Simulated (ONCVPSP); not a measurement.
# Pseudopotential generation for Cu: ONCV, PBEsol

Task: generate the file, and judge it by its errors in other configurations, its logarithmic derivatives, its ghosts and its cutoff.

The numbers are computed with ONCVPSP 4.0.1.1 (patched build) (PBEsol, scalar-relativistic, spin-unpolarised reference atom).

## (1) The design

The settings as typed:

| Quantity | Value |
| --- | --- |
| element | copper (Cu, Z = 29) |
| type | optimised norm-conserving Vanderbilt (ONCV) |
| frozen core | [Ar] |
| valence charge | 11 |
| reference configuration | 3d10 4s0.75 (charge +0.25) |
| partial waves | 4s: rc 1.95 bohr, ncon 4, nbas 9, qcut 3.9 1/bohr, 2 projectors, debl 0.5 Ha; p scattering state at 0.06 Ha: rc 1.85 bohr, ncon 4, nbas 7, qcut 5.3 1/bohr, 2 projectors, debl 3.3 Ha; 3d: rc 1.40 bohr, ncon 4, nbas 8, qcut 6.8 1/bohr, 2 projectors, debl 1.2 Ha |
| local potential | polynomial inside 1.20 bohr (lpopt 3, dvloc0 0 Ha) |
| core correction | Teter function fitted to the true core (icmod 2), fcfact 0.7 |

The nodes and maxima of the atom's own shells, from an earlier all-electron run, set the scale for the radii.

All-electron outer shells of the reference configuration (PBEsol, scalar-relativistic, ld1.x):

| shell | level (eV) | outermost node (bohr) | outermost maximum (bohr) |
| --- | --- | --- | --- |
| 3p | -73.98 | 0.26 | 0.62 |
| 3d | -7.04 | – | 0.60 |
| 4s | -6.30 | 0.89 | 2.24 |
| 4p | -1.92 | 0.97 | 3.26 |

## (2) The generation run

Cu.dat

```
# ATOM AND REFERENCE CONFIGURATION
# atsym  z   nc   nv     iexc    psfile
  Cu 29.00    5    2  -116133      upf
#
#   n    l    f
    1    0    2.00
    2    0    2.00
    2    1    6.00
    3    0    2.00
    3    1    6.00
    3    2   10.00
    4    0    0.75
#
# PSEUDOPOTENTIAL AND OPTIMIZATION
# lmax
    2
#
#   l,   rc,      ep,       ncon, nbas, qcut
    0    1.95    0.00    4    9    3.90
    1    1.85    0.06    4    7    5.30
    2    1.40    0.00    4    8    6.80
#
# LOCAL POTENTIAL
# lloc, lpopt,  rc(5),   dvloc0
    4    3    1.20    0.00
#
# VANDERBILT-KLEINMAN-BYLANDER PROJECTORs
# l, nproj, debl
    0    2    0.50
    1    2    3.30
    2    2    1.20
#
# MODEL CORE CHARGE
# icmod, fcfact, rcfact
    2    0.70    1.00
#
# LOG DERIVATIVE ANALYSIS
# epsh1, epsh2, depsh
   -2.00    5.00    0.02
#
# OUTPUT GRID
# rlmax, drl
    6.00    0.01
#
# TEST CONFIGURATIONS
# ncnf
    4
# nvcnf
#   n    l    f
    2
    3    2   10.00
    4    0    1.00
#
    2
    3    2   10.00
    4    0    0.00
#
    2
    3    2    9.00
    4    0    0.00
#
    2
    3    2   10.00
    4    0    0.50
#
```

Launch:

```
$ oncvpsp.x < Cu.dat > Cu.out
```

Output in Cu.out (without the consistency checks and plot data):

```text
ONCVPSP  (Optimized Norm-Conservinng Vanderbilt PSeudopotential)
scalar-relativistic version 4.0.1.1, modified

#   n    l    f        energy (Ha)
    1    0    2.00    -3.2504611E+02
    2    0    2.00    -3.9078117E+01
    2    1    6.00    -3.3748785E+01
    3    0    2.00    -4.2769441E+00
    3    1    6.00    -2.7188693E+00
    3    2   10.00    -2.5890427E-01
    4    0    0.75    -2.3142882E-01

Reference configufation results
  iterations    31
  all-electron total energy (Ha)   -1.65344041D+03

Begin loop to  construct optimized pseudo wave functions
and semi-local pseudopoentials for all angular momenta

   Wellstate for l =  0  n =  5
     eigenvalue =   0.2686
     asymptotic potential =   0.7686
     half-point radius =  6.3379

Calculating optimized projector #   1

 for l=   0

    Fraction of norm inside rc  0.233437
    Optimizing pswf for qcut=   3.89 a_B^-1,  ecut=   7.56 Ha
    Residual kinetic energy error=  7.29D-05 Ha

    Energy error per electron        Cutoff
         Ha          eV             Ha
         0.01000     0.27211        3.44
         0.00100     0.02721        5.56
         0.00010     0.00272        7.39
         0.00001     0.00027       21.22

Calculating optimized projector #   2

 for l=   0

    Fraction of norm inside rc  0.133078
    Optimizing pswf for qcut=   3.89 a_B^-1,  ecut=   7.56 Ha
    Residual kinetic energy error=  1.07D-04 Ha

    Energy error per electron        Cutoff
         Ha          eV             Ha
         0.01000     0.27211        3.49
         0.00100     0.02721        5.58
         0.00010     0.00272        7.85
         0.00001     0.00027       66.45

   Wellstate for l =  1  n =  4
     eigenvalue =   0.0600
     asymptotic potential =   0.5600
     half-point radius =  4.1428

   Wellstate for l =  1  n =  6
     eigenvalue =   3.3600
     asymptotic potential =   3.8600
     half-point radius =  3.4066

Calculating optimized projector #   1

 for l=   1

    Fraction of norm inside rc  0.143760
    Optimizing pswf for qcut=   5.30 a_B^-1,  ecut=  14.05 Ha
    Residual kinetic energy error=  1.63D-04 Ha

    Energy error per electron        Cutoff
         Ha          eV             Ha
         0.01000     0.27211        1.36
         0.00100     0.02721        7.26
         0.00010     0.00272       21.08
         0.00001     0.00027       42.41

Calculating optimized projector #   2

 for l=   1

    Fraction of norm inside rc  0.131175
    Optimizing pswf for qcut=   5.30 a_B^-1,  ecut=  14.05 Ha
    Residual kinetic energy error=  3.72D-02 Ha

    Energy error per electron        Cutoff
         Ha          eV             Ha
         0.01000     0.27211       34.79
         0.00100     0.02721       57.54
         0.00010     0.00272       72.40
         0.00001     0.00027      103.85

   Wellstate for l =  2  n =  4
     eigenvalue =   0.9411
     asymptotic potential =   1.4411
     half-point radius =  2.9797

Calculating optimized projector #   1

 for l=   2

    Fraction of norm inside rc  0.787205
    Optimizing pswf for qcut=   6.81 a_B^-1,  ecut=  23.20 Ha
    Residual kinetic energy error=  9.94D-02 Ha

    Energy error per electron        Cutoff
         Ha          eV             Ha
         0.01000     0.27211      100.64
         0.00100     0.02721      123.55
         0.00010     0.00272      164.88

Calculating optimized projector #   2

 for l=   2

    Fraction of norm inside rc  0.114301
    Optimizing pswf for qcut=   6.81 a_B^-1,  ecut=  23.20 Ha
    Residual kinetic energy error=  5.50D-02 Ha

    Energy error per electron        Cutoff
         Ha          eV             Ha
         0.01000     0.27211       29.36
         0.00100     0.02721       68.31
         0.00010     0.00272      115.64
         0.00001     0.00027      163.51

Construct Vanderbilt / Kleinmman-Bylander projectors

B matrix Hermiticity error, ll=   0
   1   2    1.4418E-05

  Orthonormal projector coefficients  5.4791E+00  8.4071E-01

B matrix Hermiticity error, ll=   1
   1   2   -1.4142E-04

  Orthonormal projector coefficients  8.3540E+00  1.4431E+00

B matrix Hermiticity error, ll=   2
   1   2    1.5441E-04

  Orthonormal projector coefficients -1.4561E+01 -6.7090E+00

Model core correction analysis
  based on d2Exc/dn_idn_j

d2excae - all-electron derivatives

   -2.481941D-02   -8.199141D-03
   -8.194736D-03   -4.164974D-02

d2excps - pseudofunction derivatives with no core correction

   -3.762068D-02   -8.725111D-03
   -8.720122D-03   -4.229320D-02

rms 2nd derivative error    6.419486E-03

amplitude prefactor, scale prefactor
    4.4496    1.4857

d2excps - pseudofunction derivatives with core correction

   -2.682229D-02   -8.501311D-03
   -8.496346D-03   -4.222659D-02

rms 2nd derivative error    1.063787E-03

Pseudoatom total energy  -45.989391

Diagnostic tests using Vanderbilt-Kleinman-Bylander pseudopotentials
  1 or more projectors used as specified by nproj input data

   l    rcore       rmatch      e in        delta e   norm test  slope test

   0   1.9599387   2.0194467  -0.2314288  -0.0000005   1.0000163   1.0000084
   0   1.9599387   2.0194467   0.2685712   0.0000018   1.0000955   1.0000955

   1   1.8572085   1.9135974   0.0600000   0.0000040   1.0000753   1.0000753
   1   1.8572085   1.9135974   3.3600000   0.0000004   1.0003204   1.0003204

   2   1.4020244   1.4445929  -0.2589043  -0.0000023   1.0001330   1.0001414
   2   1.4020244   1.4445929   0.9410957   0.0000071   1.0002592   1.0002592

 Testing for bound ghosts
   n   l    E NL Schr. Eq   E Basis Diag.   E Cutoff

   1   0       -0.231429       -0.218354     90.20

   3   2       -0.258907       -0.255073    175.34

 Testing for highly-localized positive-energy ghosts
       l    <radius>/rc     E Basis Diag.   E Cutoff

       0        0.641838        1.338805     90.20  WARNING - GHOST(+)

Test configuration 0

   n   l     f        eae           eps        diff
   1   0  2.0000 -325.04610912
   2   0  2.0000  -39.07811684
   2   1  6.0000  -33.74878493
   3   0  2.0000   -4.27694412
   3   1  6.0000   -2.71886930
   3   2 10.0000   -0.25890427   -0.25890654   -2.27D-06
   4   0  0.7500   -0.23142882   -0.23142929   -4.68D-07

    Total energies and differences
      AE_ref= -1.65344041D+03  AE_tst= -1.65344041D+03  dif=  0.00D+00
      PS_ref= -4.59893908D+01  PS_tst= -4.59893908D+01  dif= -2.50D-11
      PSP excitation error=  2.50D-11

Test configuration 1

   n   l     f        eae           eps        diff
   1   0  2.0000 -324.97347039
   2   0  2.0000  -39.00749990
   2   1  6.0000  -33.67798976
   3   0  2.0000   -4.20429104
   3   1  6.0000   -2.64592314
   3   2 10.0000   -0.18594224   -0.18604840   -1.06D-04
   4   0  1.0000   -0.16936025   -0.16936569   -5.44D-06

    Total energies and differences
      AE_ref= -1.65344041D+03  AE_tst= -1.65349048D+03  dif= -5.01D-02
      PS_ref= -4.59893908D+01  PS_tst= -4.60394279D+01  dif= -5.00D-02
      PSP excitation error= -3.13D-05

Test configuration 2

   n   l     f        eae           eps        diff
   1   0  2.0000 -325.28907822
   2   0  2.0000  -39.31314948
   2   1  6.0000  -33.98450218
   3   0  2.0000   -4.51954537
   3   1  6.0000   -2.96243084
   3   2 10.0000   -0.50135177   -0.50062786    7.24D-04

    Total energies and differences
      AE_ref= -1.65344041D+03  AE_tst= -1.65319260D+03  dif=  2.48D-01
      PS_ref= -4.59893908D+01  PS_tst= -4.57416923D+01  dif=  2.48D-01
      PSP excitation error=  1.11D-04

Test configuration 3

   n   l     f        eae           eps        diff
   1   0  2.0000 -325.91458699
   2   0  2.0000  -39.95090070
   2   1  6.0000  -34.62084051
   3   0  2.0000   -5.14282741
   3   1  6.0000   -3.58067272
   3   2  9.0000   -1.08797326   -1.08705748    9.16D-04

    Total energies and differences
      AE_ref= -1.65344041D+03  AE_tst= -1.65240935D+03  dif=  1.03D+00
      PS_ref= -4.59893908D+01  PS_tst= -4.49591743D+01  dif=  1.03D+00
      PSP excitation error=  8.49D-04

Test configuration 4

   n   l     f        eae           eps        diff
   1   0  2.0000 -325.12316888
   2   0  2.0000  -39.15283676
   2   1  6.0000  -33.82370859
   3   0  2.0000   -4.35395164
   3   1  6.0000   -2.79618779
   3   2 10.0000   -0.33606044   -0.33591264    1.48D-04
   4   0  0.5000   -0.29626268   -0.29621371    4.90D-05

    Total energies and differences
      AE_ref= -1.65344041D+03  AE_tst= -1.65337449D+03  dif=  6.59D-02
      PS_ref= -4.59893908D+01  PS_tst= -4.59234868D+01  dif=  6.59D-02
      PSP excitation error=  1.25D-05
```

Wall time 5.5 s (1 thread of Neoverse-N1, shared host).

Partial waves on a coarse radial grid (AE all-electron, PS pseudo):

```tsv
r (bohr)	3d AE	3d PS
0.098	0.0991	0.0053
0.195	0.3705	0.0444
0.292	0.6422	0.1519
0.390	0.8346	0.3395
0.488	0.9382	0.5714
0.585	0.9719	0.7937
0.682	0.9606	0.9803
0.780	0.9226	1.1165
0.878	0.8709	1.1657
0.975	0.8143	1.0966
1.072	0.7567	0.9359
1.170	0.7002	0.7665
1.268	0.6467	0.6562
1.365	0.5972	0.5972
1.463	0.5510	0.5509
1.560	0.5089	0.5088
1.658	0.4698	0.4698
1.755	0.4344	0.4343
1.852	0.4019	0.4019
1.950	0.3718	0.3718
2.047	0.3445	0.3445
2.145	0.3192	0.3192
2.242	0.2962	0.2961
2.340	0.2747	0.2747
2.438	0.2550	0.2550
2.535	0.2370	0.2369
```

Densities times 4π (e/bohr³); a dash where the program caps the true core:

```tsv
r (bohr)	pseudo valence	true core	model core
0.098	0.03036	–	91.87
0.292	2.707	–	75.06
0.488	13.71	49.37	49.47
0.682	20.68	26.65	26.05
0.878	17.66	10.51	10.44
1.072	7.675	3.691	3.037
1.268	2.747	1.233	0.5428
1.463	1.498	0.4111	0.0392
1.658	0.8872	0.138	0.0001424
1.852	0.5512	0.047	0.001895
2.047	0.3548	0.01613	0.0003152
2.242	0.2355	0.005601	2.379e-05
2.438	0.1597	0.001956	8.281e-05
```

## (3) Transferability, from the output's test configurations

Energies count from the reference configuration 3d10 4s0.75; the error is all-electron less pseudo.

```csv
valence configuration,charge,ΔE all-electron (eV),error AE − PS (meV)
3d10 4s1,0,-1.362,-0.9
3d10 4s0,+1,6.743,+3.0
3d9 4s0,+2,28.057,+23
3d10 4s0.5,+0.5,1.794,+0.3
```

## (4) Does it scatter like the atom?

Taken from the files of the generation run. The phase is arctan(r·R′/R) of the radial function R, unwrapped, with energies in Ha. A pole is an energy at which the radial function vanishes at the test radius. The pseudo phase is shifted by a multiple of π to meet the all-electron one at the reference energy. Levels narrower than the energy grid can be missing from the poles. The last column is the largest difference on the grid between −0.5 and +0.5 Ha.

```tsv
channel	radius (bohr)	reference (Ha)	poles AE	poles PS	window around the reference with phases within 0.05 rad (Ha)	largest difference near zero (rad)
s	1.98	-0.23	1.95	1.30, 2.01	below 1.3	0.000
p	1.88	0.06	3.18	3.18	below 4.5	0.005
d	1.42	-0.26	0.35	0.35	the whole range	0.000
```

Phases (rad) along the scan:

```tsv
E (Ha)	p AE	p PS	d AE	d PS
-1.98	1.250	1.209	1.011	1.010
-1.62	1.186	1.159	0.889	0.888
-1.26	1.108	1.089	0.662	0.662
-0.90	0.993	0.980	0.167	0.166
-0.54	0.804	0.797	-0.669	-0.669
-0.18	0.459	0.457	-1.226	-1.226
0.18	-0.122	-0.122	-1.490	-1.490
0.54	-0.700	-0.705	-1.644	-1.644
0.90	-1.043	-1.051	-1.760	-1.760
1.26	-1.231	-1.238	-1.867	-1.867
1.62	-1.344	-1.350	-1.985	-1.985
1.98	-1.420	-1.425	-2.137	-2.137
2.34	-1.476	-1.480	-2.356	-2.357
2.70	-1.521	-1.522	-2.692	-2.695
3.06	-1.559	-1.559	-3.159	-3.164
3.42	-1.593	-1.593	-3.621	-3.627
3.78	-1.627	-1.629	-3.949	-3.953
4.14	-1.662	-1.674	-4.156	-4.159
4.50	-1.702	-1.759	-4.290	-4.292
4.86	-1.752	-2.407	-4.383	-4.384
```

## (5) Convergence and ghost test

Read off the output, the cutoffs (Ha) at which the residual kinetic energy of the hardest occupied pseudo-wave falls to 1 and 0.1 mHa per electron: 124 Ha and 165 Ha.

The program's own ghost test: no bound ghost flagged; GHOST(+) flagged for s at 36.4 eV.

Cutoff (Ha) at which the first wave of each channel reaches a given error (Ha per electron):

```tsv
error	s	p	d
1.0e-02	3.4	1.4	100.6
3.2e-03	4.7	2.0	114.8
1.0e-03	5.6	7.3	123.5
3.2e-04	6.5	12.2	134.5
1.0e-04	7.4	21.1	164.9
3.2e-05	10.7	37.6	205.6
```

## (6) What came out

| quantity | value |
| --- | --- |
| cutoffs for 1 and 0.1 mHa per electron, occupied waves | 124 Ha and 165 Ha |
| bound ghosts | none found |
| GHOST(+) flags | s at 36 eV |
| largest test error (AE − PS) | +23 meV, for 3d9 4s0 |
| largest phase difference near zero energy, channels read | 0.005 rad |
| rms error of d²Exc/dn², without and with the model core | 6.42 and 1.06 mHa |

The worst unpolarised test, 3d9 4s0, is off by 23 meV on 28.1 eV; by total energies transferability rates as good. The potential is very hard: the looser tolerance needs 124 Ha. At the looser tolerance the 3d wave is the slowest; 4s needs 6 Ha. The program's ghost test flags no bound state. Near zero energy the phases of the channels with partial waves agree within 0.005 rad. The program also flags highly localised states, GHOST(+) (s).
